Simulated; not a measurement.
# SnC: phonons with PBE

Crystal: SnC.

```xyz
2
Lattice="0.0000 2.5439 2.5439 2.5439 0.0000 2.5439 2.5439 2.5439 0.0000" Properties=species:S:1:pos:R:3 pbc="T T T"
Sn    0.0000    0.0000    0.0000
C     3.8159    3.8159    3.8159
```

The cell was built by a generator and needn't be a form met in nature.

```
Program             : unnamed code
Task                : phonons
Functional          : PBE
Potentials or basis : all-electron LAPW, scalar-relativistic
Cutoff              : 316 eV (chosen from the basis error)
Basis error allowed : 0.002 eV/atom
k mesh              : 9 × 9 × 9
Occupations         : fermi-dirac, width 0.05 eV
Spin                : no spin polarisation
```

```
Band gap on the k mesh                                  : 0.62 eV, direct
Highest phonon frequency at Γ, LO-TO splitting left out : 538 cm⁻¹
```

Levels at points of the mesh, in eV from the valence-band top:
```tsv
k point	band 10	band 11	band 12	band 13	band 14	band 15	band 16	band 17	band 18
(0.00, 0.00, 0.00)	-20.96	-13.61	0.00	0.00	0.00	0.62	5.86	5.86	5.86
```

Phonon frequencies in cm⁻¹ (negative: imaginary):
```
              q point        frequencies
(0.000, 0.000, 0.000)  0 0 0 538 538 538
```

Run time: 50 s on 1 thread of Intel(R) Xeon(R) Platinum 8375C CPU @ 2.90GHz (Ice Lake) (shared host), peak memory 0.44 GiB.

Caveat: spin-orbit coupling is left out, which moves the levels of the heavy elements. Expect the measured gap to be larger: semilocal functionals such as PBE lack the derivative discontinuity.
